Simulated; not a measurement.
# Si3Sn: phonon spectrum

This session takes Si3Sn and sets out to relax to small forces and stress and test dynamical stability over the zone.

Program: an electronic-structure code. Level of theory: DFT LDA, scalar-relativistic, plane waves, PAW. These are calculated values, not measurements.

3 further runs of the same task are left out: 3 set aside as unsound or not needed.

## Step 1: Starting point

The structure is cubic, space group Pm-3m (No. 221). The conventional cell has a = 4.124 Å, b = 4.124 Å, c = 4.124 Å, α = 90.00°, β = 90.00°, γ = 90.00°. Si (site symmetry 4/mmm) has 8 Si at 2.92 Å and 4 Sn at 2.92 Å as nearest neighbours. Sn (site symmetry m-3m) is surrounded by 12 Si at 2.92 Å.

Coordinates:

```cif
data_structure
_symmetry_space_group_name_H-M 'Pm-3m'
_symmetry_Int_Tables_number 221
_cell_length_a 4.1244
_cell_length_b 4.1244
_cell_length_c 4.1244
_cell_angle_alpha 90.000
_cell_angle_beta 90.000
_cell_angle_gamma 90.000
_cell_volume 70.16
loop_
_atom_site_label
_atom_site_type_symbol
_atom_site_symmetry_multiplicity
_atom_site_Wyckoff_symbol
_atom_site_fract_x
_atom_site_fract_y
_atom_site_fract_z
_atom_site_occupancy
Si1 Si 3 c 0.00000 0.50000 0.50000 1
Sn1 Sn 1 a 0.00000 0.00000 0.00000 1
```

This is a trial structure built by rule; it need not be a known or stable form of this composition.

It is the result of an earlier relaxation at this level (volume 17.54 Å³/atom; gap on the mesh: none (metal)).

It is a trial structure (swap of Hf by Si in Hf3Sn), so another structure or a mixture of phases may lie lower.

## Step 2: Tight relaxation for the response runs, with the smearing for a metal

Response runs need a geometry at rest under their own mesh and occupations; hence this stricter relaxation.

input.yaml

```yaml
crystal:
  lattice:
    - [4.1244249053, 0.0, 0.0]
    - [0.0, 4.1244249053, 0.0]
    - [0.0, 0.0, 4.1244249053]
  atoms:
    - { symbol: Si, position: [0.0, 0.5, 0.5] }
    - { symbol: Si, position: [0.5, 0.0, 0.5] }
    - { symbol: Si, position: [0.5, 0.5, 0.0] }
    - { symbol: Sn, position: [0.0, 0.0, 0.0] }
basis:
  ecutwfc: 420
kpoints:
  mp_grid: { grid: [12, 12, 12] }
hamiltonian:
  xc: lda
scf:
  occupations: { method: fermi_dirac, width: 0.15 }
output:
  forces: true
  stress: true
  eigenvalues: true
relax:
  adjacent_minimum: "off"
  f_tol: 0.001
  max_steps: 60
  cell: { stress_tol: 0.01 }
```

On the command line:

```
dft run input.yaml --threads 2 --pin off --max-ram 7168MiB --backend cpu --events-out ev --progress --plain --runs-dir out
```

Log, shortened:

```text
Warning: RAYON_NUM_THREADS=2 ignored (pool sized by the plan → 2); use --threads N
[...]
Pseudopotentials: kind: paw
Pseudopotential: Si, paw, valence charge 4, recommended cutoff 420 eV (normal), Si.paw
Pseudopotential: Sn, paw, valence charge 14, recommended cutoff 420 eV (normal), Sn.paw
Functional definition: SPW92
[...]
Crystal: 4 atoms, lattice volume = 70.160 Å³
Basis set: ecut = 420 eV, 1357 PW (Γ)
Bands: 17, of which v1, the nominal top of the filled ones, is band 13 counted from 1 (12 counted from 0)
Symmetry: 48 space group operations
Space group: Pm-3m (ITA 221), of the structure as read, at distance tolerance 4.1e-5 Å
k-points: 84 of 1728
[...]
SCF iter   1: F=—  HF=-7703.336665 eV  |F-HF|=—  |Δ(HF+E_count)|=         —  Δρ=5.92e-3  dr2=1.70e-2  ethr=1.77e-3  ⟨swp⟩=6.6  Hψ=17990  notcnv=0  defer=1
[...]
relax step   1: F+E_penalty+E_count = -7703.32898762 eV  Δ(F+E_penalty+E_count) = +0.000e0 eV  max|allowed force component| = 1.148e-30 eV/Å  Δτ_max = 0.0000 Å  P = +0.237 GPa  Ω = 70.160 Å³  (6 SCF iters, dr2 threshold 1.00e-7 eV, accepted)
[...]
relax step   3: F+E_penalty+E_count = -7703.32908609 eV  Δ(F+E_penalty+E_count) = -1.089e-4 eV  max|allowed force component| = 5.621e-30 eV/Å  Δτ_max = 0.0000 Å  P = -0.001 GPa  Ω = 70.377 Å³  energy of the carried Pulay correction = -6.062e-5 eV  (3 SCF iters, dr2 threshold 5.98e-8 eV, accepted)
[...]
SCF converged after 5 iterations
Free energy (F): -7703.329160 eV
[...]
E sigma→0 (E₀):  -7703.257852 eV
Entropy (-TS):   -0.142615 eV (-35.654 meV/atom)
Fermi energy:    10.626102 eV
[...]
--- Forces (eV/Å), atoms counted from 1 ---
  atom   1  Si     0.00000000    -0.00000000     0.00000000
  atom   2  Si     0.00000000     0.00000000    -0.00000000
  atom   3  Si     0.00000000     0.00000000    -0.00000000
  atom   4  Sn     0.00000000     0.00000000     0.00000000
[...]
--- Stress (GPa, compression-positive) ---
       -0.000365       0.000000       0.000000
        0.000000      -0.000365      -0.000000
        0.000000      -0.000000      -0.000365
  P = ⅓ Tr σ = -0.0004 GPa (-0.004 kbar)
--- Band table (eV; the first three rows and the last of 84) ---
[... band rows left out ...]
[...]
--- Relaxed structure (3 steps of the walk, 3 accepted, 1 SCFs on fresh bases) ---
  F+E_penalty+E_count = -7703.32915959 eV   max|allowed force component| = 6.689e-30 eV/Å   (the final SCF, on the basis selected at the relaxed cell)
  cell:  # Å, volume = 70.3768 Å³
    - [4.1286661889192935, -4.49383653690355e-34, -1.2839532962581572e-34]
    - [-4.49383653690355e-34, 4.1286661889192935, 6.419766481290786e-35]
    - [-1.2839532962581572e-34, 6.419766481290786e-35, 4.1286661889192935]
  atoms:
    - { symbol: Si, position: [-2.204062349287292e-37, 0.5, 0.5] }
    - { symbol: Si, position: [0.5, 3.6101021237700375e-38, 0.5] }
    - { symbol: Si, position: [0.5, 0.5, 1.5200429994020366e-38] }
    - { symbol: Sn, position: [-2.204062349265218e-37, -2.4700698741756544e-38, 1.3680386995857648e-37] }
```

Wall time 10 s (2 threads of Intel Xeon 6975P-C (Granite Rapids), shared host); peak memory 0.46 GiB.

Step by step:

| step | E - E(step 1) (eV/cell) | largest force component (eV/Å) | pressure (GPa) | volume (Å³) |
| --- | --- | --- | --- | --- |
| 1 | 0.0000 | 0.0000 | 0.24 | 70.16 |
| 2 | 0.0000 | 0.0000 | -0.15 | 70.52 |
| 3 | -0.0001 | 0.0000 | 0.00 | 70.38 |
| 4 | -0.0002 | 0.0000 | 0.00 | 70.38 |

Step 1 is the start. Step 4 repeats the geometry before it on a plane-wave basis chosen anew for that cell, so its energy need not be comparable with the rows above.

|  | before | after | change |
| --- | --- | --- | --- |
| a (Å) | 4.124 | 4.129 | +0.1 % |
| b (Å) | 4.124 | 4.129 | +0.1 % |
| c (Å) | 4.124 | 4.129 | +0.1 % |
| volume (Å³/atom) | 17.54 | 17.59 | +0.3 % |
| shortest distance (Å) | 2.916 | 2.919 | +0.1 % |
| space group (0.01 Å) | Pm-3m | Pm-3m | same |

Forces and stress were held to the start's 48 operations: a distortion of lower symmetry was not tested.

## Step 3: Force constants and dispersion

input.yaml

```yaml
crystal:
  lattice:
    - [4.1286661889, 0.0, 0.0]
    - [0.0, 4.1286661889, 0.0]
    - [0.0, 0.0, 4.1286661889]
  atoms:
    - { symbol: Si, position: [0.0, 0.5, 0.5] }
    - { symbol: Si, position: [0.5, 0.0, 0.5] }
    - { symbol: Si, position: [0.5, 0.5, 0.0] }
    - { symbol: Sn, position: [0.0, 0.0, 0.0] }
basis:
  ecutwfc: 420
kpoints:
  mp_grid: { grid: [12, 12, 12] }
hamiltonian:
  xc: lda
scf:
  occupations: { method: fermi_dirac, width: 0.15 }
output:
  eigenvalues: true
phonons:
  method: dfpt
  eigenvectors: true
  qmesh: [4, 4, 4]
  temperatures: { t_max: 1000, t_step: 100 }
  qpath:
    path:
      - [[0.0, 0.0, 0.0], [0.0, 0.5, 0.0], [0.5, 0.5, 0.0], [0.0, 0.0, 0.0], [0.5, 0.5, 0.5], [0.0, 0.5, 0.0]]
      - [[0.5, 0.5, 0.5], [0.5, 0.5, 0.0]]
    npoints: 8
```

On the command line:

```
dft run input.yaml --threads 2 --pin off --max-ram 7168MiB --backend cpu --events-out ev --progress --plain --runs-dir out
```

Log:

```text
Warning: RAYON_NUM_THREADS=2 ignored (pool sized by the plan → 2); use --threads N
Engine: dft, x86_64-unknown-linux-gnu
[... 4 set-up lines as earlier in the session ...]
  exchange = slater_x
  correlation = pw_c
Crystal: 4 atoms, lattice volume = 70.377 Å³
Basis set: ecut = 420 eV, 1357 PW (Γ), exchange–correlation on 60×60×60 points (8 copies of the dense FFT grid, shifted against one another)
Bands: 17, of which v1, the nominal top of the filled ones, is band 13 counted from 1 (12 counted from 0)
[... 1 set-up line as earlier in the session ...]
k-points: 84 of 1728
Non-local potential: Si, projectors of the file, l = 0: 2, l = 1: 2, l = 2: 2
Non-local potential: Sn, projectors of the file, l = 0: 2, l = 1: 2, l = 2: 2, l = 3: 2
PAW form: soft (Blöchl's): semilocal exchange-correlation on the pseudo side does not see the compensation charge
PAW frozen core: Si, regenerated for the run's functional, and the local potential with it (the file was generated under x = pbe(κ = 0.804, μ = 0.2195149727645171), c = pbe(β = 0.06672455060314922))
PAW frozen core: Sn, regenerated for the run's functional, and the local potential with it (the file was generated under x = pbe(κ = 0.804, μ = 0.2195149727645171), c = pbe(β = 0.06672455060314922))
PAW one-centre angular grid: Si, 110 points (default); XC on 64 Gauss nodes
PAW one-centre angular grid: Sn, 590 points (default); XC on 64 Gauss nodes
Initial density: superposition of atomic densities (neutral atoms: chi_scale 0, normalization atom), corrected by the library's trained network
Initial wavefunctions: pseudopotential atomic-orbital guess
Functional: x = slater, c = lda
SCF iter   1: F=—  HF=-7703.336874 eV  |F-HF|=—  |Δ(HF+E_count)|=         —  Δρ=5.91e-3  dr2=1.70e-2  ethr=1.77e-3  ⟨swp⟩=6.6  Hψ=18031  notcnv=0  defer=1
automatic band count: the SCF goes on with 21 bands, as 17 were too few: the levels above may hold too much charge
preconditioner: auto → Kerker (q_TF=auto, 2.311 Å⁻¹)  [metal: Δε(μ)=0.023 eV  Ē_g=15.300 eV  σ=0.150 eV  W_gap=0.04  n_scr=18 (ndim 8)  ℏωp=22.6 eV  f_vac=0.000  D(μ)=1.93/eV (n_scr^D=18)]
SCF iter   2: F=—  HF=-7703.331675 eV  |F-HF|=—  |Δ(HF+E_count)|=   5.20e-3  Δρ=3.45e-3  dr2=6.57e-3  ethr=6.53e-5  ⟨swp⟩=1.0  Hψ=2438  notcnv=0
SCF iter   3: F=—  HF=-7703.329250 eV  |F-HF|=—  |Δ(HF+E_count)|=   2.43e-3  Δρ=5.11e-4  dr2=2.03e-4  ethr=2.53e-5  ⟨swp⟩=2.0  Hψ=2841  notcnv=0
SCF iter   4: F=—  HF=-7703.329183 eV  |F-HF|=—  |Δ(HF+E_count)|=   6.74e-5  Δρ=2.52e-4  dr2=2.80e-5  ethr=7.81e-7  ⟨swp⟩=2.0  Hψ=2835  notcnv=0
SCF iter   5: F=—  HF=-7703.329158 eV  |F-HF|=—  |Δ(HF+E_count)|=   2.46e-5  Δρ=2.42e-5  dr2=4.52e-7  ethr=1.08e-7  ⟨swp⟩=2.0  Hψ=2817  notcnv=0
SCF iter   6: F=—  HF=-7703.329161 eV  |F-HF|=—  |Δ(HF+E_count)|=   2.79e-6  Δρ=8.91e-6  dr2=6.01e-8  ethr=1.74e-9  ⟨swp⟩=2.4  Hψ=2495  notcnv=0
SCF iter   7: F=—  HF=-7703.329161 eV  |F-HF|=—  |Δ(HF+E_count)|=   1.31e-8  Δρ=1.12e-6  dr2=9.57e-10  ethr=2.31e-10  ⟨swp⟩=2.2  Hψ=2368  notcnv=0
SCF iter   8: F=—  HF=-7703.329161 eV  |F-HF|=—  |Δ(HF+E_count)|=  3.55e-11  Δρ=1.23e-7  dr2=1.54e-11  ethr=3.68e-12  ⟨swp⟩=2.0  Hψ=2154  notcnv=0
SCF iter   9: F=-7703.329161 eV  HF=-7703.329161 eV  |F-HF|=1.82e-12  |Δ(HF+E_count)|=  4.55e-12  Δρ=4.38e-8  dr2=7.90e-13  ethr=1.00e-12  ⟨swp⟩=6.3  Hψ=6729  notcnv=0
SCF 1 converged in 9 iterations: F = -7703.329161 eV  dr2 = 7.90e-13
Initial density: read from a saved state, or passed on in memory by an earlier SCF of this step, an earlier step, the calling program or the single point that the run made first
iter 1 solved again at ethr=1.19e-7 eV; its pass at ethr=3.10e-3 eV (dr2=3.10e-5 eV) is discarded
SCF iter   1: F=—  HF=-7703.329161 eV  |F-HF|=—  |Δ(HF+E_count)|=         —  Δρ=9.97e-7  dr2=5.99e-10  ethr=1.19e-7  ⟨swp⟩=3.3  Hψ=12270  notcnv=0
eigensolver tolerance schedule: the retry pair's looser diagonalisation over-reported the residual by 51647.26 of it (diagonalisation noise at an unbounded share of the residual, at the tolerance the schedule requests for it); recorded, not acted on — ethr = c·dr2/N_el stays at c = 1.0e-1
preconditioner: auto → Kerker (q_TF=auto, 2.311 Å⁻¹)  [metal: Δε(μ)=0.038 eV  Ē_g=13.599 eV  σ=0.150 eV  W_gap=0.06  n_scr=18 (ndim 8)  ℏωp=22.6 eV  f_vac=0.000  D(μ)=1.93/eV (n_scr^D=18)]
SCF iter   2: F=—  HF=-7703.329161 eV  |F-HF|=—  |Δ(HF+E_count)|=   2.42e-7  Δρ=5.01e-7  dr2=1.08e-10  ethr=2.30e-12  ⟨swp⟩=3.9  Hψ=3990  notcnv=0
SCF iter   3: F=—  HF=-7703.329161 eV  |F-HF|=—  |Δ(HF+E_count)|=  4.00e-11  Δρ=3.08e-7  dr2=4.88e-11  ethr=1.00e-12  ⟨swp⟩=1.0  Hψ=1433  notcnv=0
SCF iter   4: F=—  HF=-7703.329161 eV  |F-HF|=—  |Δ(HF+E_count)|=  1.27e-11  Δρ=1.86e-7  dr2=2.13e-11  ethr=1.00e-12  ⟨swp⟩=1.0  Hψ=1428  notcnv=0
SCF iter   5: F=—  HF=-7703.329161 eV  |F-HF|=—  |Δ(HF+E_count)|=  5.46e-12  Δρ=1.39e-7  dr2=1.26e-11  ethr=1.00e-12  ⟨swp⟩=2.5  Hψ=3157  notcnv=0
SCF iter   6: F=-7703.329161 eV  HF=-7703.329161 eV  |F-HF|=7.28e-12  |Δ(HF+E_count)|=  9.09e-13  Δρ=1.14e-7  dr2=8.26e-12  ethr=1.00e-12  ⟨swp⟩=2.0  Hψ=2492  notcnv=0
SCF 2 converged in 6 iterations: F = -7703.329161 eV  dr2 = 8.26e-12
phonons: the bands overlap, so this run is a metal and interpolates without the dipole-dipole term. If the crystal is really an insulator or semiconductor, its LO-TO splitting is missing
NSCF: frozen V_eff on 84 k-points
NSCF: frozen V_eff on 343 k-points
DFPT response loops at q = (0, 0, 0) (fractional): preconditioner auto → Kerker (q_TF=auto, 2.311 Å⁻¹) (partly filled bands, converged f_vac=0.000); β = 1.00, the filter's whole step (`scf.mixing.beta` (0.50) is not read by the response loops under this deck's `scf.mixing.preconditioner`; to damp them name `kerker` or `kerker_dos`, under which they read `scf.mixing.beta`, and type it under 1.00, their step now; both keys bind the ground state too); Broyden in place of MSR1
NSCF: frozen V_eff on 1176 k-points
DFPT response loops at q = (0, 0, 0.25) (fractional): mixed as the last ones told, above
NSCF: frozen V_eff on 686 k-points
DFPT response loops at q = (0, 0, -0.5) (fractional): mixed as the last ones told, above
NSCF: frozen V_eff on 2016 k-points
DFPT response loops at q = (0, 0.25, 0.25) (fractional): mixed as the last ones told, above
NSCF: frozen V_eff on 1176 k-points
DFPT response loops at q = (0, 0.25, -0.5) (fractional): mixed as the last ones told, above
NSCF: frozen V_eff on 686 k-points
DFPT response loops at q = (0, -0.5, -0.5) (fractional): mixed as the last ones told, above
NSCF: frozen V_eff on 3456 k-points
DFPT response loops at q = (0.25, 0.25, 0.25) (fractional): mixed as the last ones told, above
NSCF: frozen V_eff on 2016 k-points
DFPT response loops at q = (0.25, 0.25, -0.5) (fractional): mixed as the last ones told, above
NSCF: frozen V_eff on 1176 k-points
DFPT response loops at q = (0.25, -0.5, -0.5) (fractional): mixed as the last ones told, above
NSCF: frozen V_eff on 686 k-points
DFPT response loops at q = (-0.5, -0.5, -0.5) (fractional): mixed as the last ones told, above
SCF converged after 9 iterations
Free energy (F): -7703.329161 eV
Harris-Foulkes:  -7703.329161 eV  (|F-HF|=1.82e-12)
Internal energy: -7703.186545 eV  (E = F + TS)
E sigma→0 (E₀):  -7703.257853 eV
Entropy (-TS):   -0.142615 eV (-35.654 meV/atom)
Fermi energy:    10.626102 eV
--- Per-component energies (eV) ---
  E_band       = -22.738611
  E_kinetic    = 308.101606
  E_local      = -1064.729688  (includes V_loc(G=0)·N_el)
  E_nonlocal   = 52.828384
  E_hartree    = 642.568287
  E_xc         = -545.651671
  E_vxc        = -242.586786  (∫ρ·V_xc dr)
  E_paw        = -5450.863343  (= ΣΔE_a)
  E_vpaw       = -361.488752  (= ΣTr[D̂ρ^β])
  E_aug_tail   = 0.000020  (compensation charges beyond the density's cutoff)
  E_ewald      = -1646.118031
  E_core_change = 0.677890  (= ΣΔE_core)
  E_smearing   = -0.142615  (= −TS)
  E_closure    = 0.000000  (closes the sum)
  Σ components = -7703.329161   (vs F -7703.329161, Δ=0.00e0)
--- Band table (eV; the first three rows and the last of 84) ---
  k-point 0: bands = ["-10.8768", "-10.8768", "-10.8582", "-10.8582", "-10.8582", "-2.6500", "5.9039", "5.9039", "5.9039", "5.9366", "5.9366", "6.3815", "12.7169", "12.7169", "12.7169", "13.8358", "13.8358", "13.8358", "15.7323", "15.7323", "15.7323"]
  k-point 1: bands = ["-10.8766", "-10.8750", "-10.8589", "-10.8589", "-10.8582", "-2.5892", "4.6376", "5.9659", "5.9659", "5.9758", "6.2637", "7.4676", "12.4145", "12.4524", "12.4524", "13.3548", "13.5711", "13.5711", "15.7807", "16.4184", "16.4184"]
  k-point 2: bands = ["-10.8761", "-10.8699", "-10.8609", "-10.8609", "-10.8580", "-2.4065", "3.4017", "6.0898", "6.1515", "6.1515", "6.4189", "8.9843", "11.6330", "11.6330", "11.7496", "12.4184", "13.5450", "13.5450", "15.9242", "17.0232", "17.7307"]
  k-point 83: bands = ["-10.8833", "-10.8833", "-10.8833", "-10.8317", "-10.8317", "3.2850", "3.4096", "3.4096", "3.4096", "4.4618", "4.4618", "4.4618", "4.7612", "16.9245", "16.9245", "16.9245", "17.3451", "17.3451", "19.5059", "19.5059", "19.5059"]
--- Phonons (Γ-DFPT): 3 representative perturbations + reference (Σ response iterations 9) ---
  ASR residual: 8.540e-5 → 0.000e0 eV/Å²; symmetrization residual: 1.316e-6 eV/Å²
  ASR residual per site (eV/Å²): 1.42e-5 1.42e-5 1.42e-5 8.54e-5
  Γ frequencies (cm⁻¹): -161.92 -161.92 -161.92 -73.35 -73.35 -73.35 0.00 0.00 0.00 180.26 180.26 180.26
--- Phonons (arbitrary-q DFPT): 10 irreducible q on the 4×4×4 mesh ---
  q = [0.0000, 0.0000, 0.0000] (star 1, of the zone-centre solve; hermiticity 7.68e-7, symmetrization 1.31e-11): -161.92 -161.92 -161.92 -73.35 -73.35 -73.35 0.00 0.00 0.00 180.26 180.26 180.26
  q = [0.0000, 0.0000, 0.2500] (star 6, 7 solved perturbations in 3612 linear systems a pass and spin channel, the states on 588 of 1728 k-point pairs; hermiticity 1.31e-6, symmetrization 3.61e-12): -134.32 -134.32 -116.97 17.08 17.08 69.44 69.44 71.92 92.54 184.49 184.49 190.48
  q = [0.0000, 0.0000, -0.5000] (star 3, 7 solved perturbations in 2107 linear systems a pass and spin channel, the states on 343 of 1728 k-point pairs; hermiticity 4.73e-6, symmetrization 7.90e-12): -114.89 -114.89 -85.22 28.66 28.66 115.10 126.55 126.55 142.77 162.37 162.37 168.04
  q = [0.0000, 0.2500, 0.2500] (star 12, 7 solved perturbations in 6132 linear systems a pass and spin channel, the states on 1008 of 1728 k-point pairs; hermiticity 3.42e-6, symmetrization 1.38e-12): -130.26 -121.72 -119.24 -39.75 52.72 73.94 79.96 95.58 140.19 170.16 171.70 190.31
  q = [0.0000, 0.2500, -0.5000] (star 12, 12 solved perturbations on 588 of 1728 k-point pairs; hermiticity 1.21e-6, symmetrization 1.36e-13): -115.88 -112.68 -94.50 -22.71 58.10 68.67 123.34 132.13 149.58 150.61 165.37 180.37
  q = [0.0000, -0.5000, -0.5000] (star 3, 7 solved perturbations in 2107 linear systems a pass and spin channel, the states on 343 of 1728 k-point pairs; hermiticity 1.73e-6, symmetrization 3.40e-12): -110.96 -104.42 -98.68 -40.25 -40.25 103.11 134.11 134.11 136.47 138.34 179.94 179.94
  q = [0.2500, 0.2500, 0.2500] (star 8, 3 solved perturbations in 3600 linear systems a pass and spin channel, the states on 1728 of 1728 k-point pairs; hermiticity 1.78e-6, symmetrization 1.07e-12): -122.15 -122.15 -111.91 -60.73 -60.73 100.85 105.47 130.60 130.60 157.15 181.52 181.52
  q = [0.2500, 0.2500, -0.5000] (star 12, 7 solved perturbations in 6132 linear systems a pass and spin channel, the states on 1008 of 1728 k-point pairs; hermiticity 1.30e-6, symmetrization 2.45e-12): -118.27 -117.65 -89.64 -73.80 -42.62 57.01 124.67 128.93 130.50 172.53 176.72 188.17
  q = [0.2500, -0.5000, -0.5000] (star 6, 7 solved perturbations in 3612 linear systems a pass and spin channel, the states on 588 of 1728 k-point pairs; hermiticity 1.85e-6, symmetrization 2.38e-12): -118.72 -116.52 -91.64 -79.23 -79.23 -46.29 125.87 125.87 130.25 178.13 188.29 188.29
  q = [-0.5000, -0.5000, -0.5000] (star 1, 3 solved perturbations in 735 linear systems a pass and spin channel, the states on 343 of 1728 k-point pairs; hermiticity 1.72e-6, symmetrization 3.91e-12): -118.11 -118.11 -92.26 -92.26 -92.26 -63.13 127.71 127.71 127.71 207.68 207.68 207.68
  sum rule: each row above includes the acoustic sum rule's correction from the zone centre's row sums; it moved no ω² by more than (0.44 cm⁻¹)²
  mesh force constants: q→R imaginary residual 2.94e-18; ASR residual 8.540e-5 → 0.000e0 eV/Å²; symmetrization residual 2.665e-15 eV/Å²
  interpolated dispersion: 50 rows × 12 modes
  density of states and harmonic sums: on the 16×16×16 q-mesh, interpolated from the force constants of a 4×4×4 supercell (no non-analytic term)
  largest difference from the sums on the solved wave vectors: F 1.19e-3 eV, S 4.56e-6 and C_V 3.85e-6 eV/K
  zero-point energy: 0.060144 eV/cell   skipped modes (ω ≤ 0): 765, of them read as no rigid motion or as one in doubt: 762 (4.560e0 modes/cell left out, lowest -161.92 cm⁻¹)   left out of the sums: 3.80e-1 of the cell's modes: C_V's classical limit lies that fraction below 3 k_B per atom; for a crystal, a wire or a layer, F and S can be off by more, and a phonons.interpolated_qmesh denser along its periods is the remedy for the sampling
```

Run time: 20 min. Hardware: 2 threads of Intel Xeon 6975P-C (Granite Rapids), shared host; peak memory 4.4 GiB.

From phbands.tsv, interpolated from the 4×4×4 mesh, the frequencies at the labelled points (cm⁻¹; i: imaginary):

```
point                                        frequencies
    X    115i 115i 85i 29 29 115 127 127 143 162 162 168
    M  111i 104i 99i 40i 40i 103 134 134 136 138 180 180
    R  118i 118i 92i 92i 92i 63i 128 128 128 208 208 208
```

Phonon density of states in bins of 20 cm⁻¹:

bin centre (cm⁻¹), share of modes (%) and a bar:
```
     -160        0.3 
     -140        2.2 ####
     -120       15.9 ##############################
     -100        6.1 ###########
      -80        3.0 #####
      -60        3.5 ######
      -40        4.1 #######
      -20        2.2 ####
        0        1.4 ##
       20        2.0 ###
       40        2.7 #####
       60        2.6 ####
       80        6.1 ###########
      100        3.8 #######
      120        9.7 ##################
      140        9.6 ##################
      160        7.1 #############
      180       15.9 ##############################
      200        1.9 ###
```

With imaginary modes the harmonic sums leave part of the spectrum out, so they are not quoted.

## Step 4: Summary of results

```
                       quantity                                   value
highest frequency on the q mesh                                208 cm⁻¹
      lowest mode on the q mesh  162i cm⁻¹ at q = (0.000, 0.000, 0.000)
```

The structure is dynamically unstable: at q = (0.00, 0.00, 0.00) a mode is imaginary, 162i cm⁻¹, so the cell with that distortion lies lower. For a metal these values are sensitive to the k mesh.
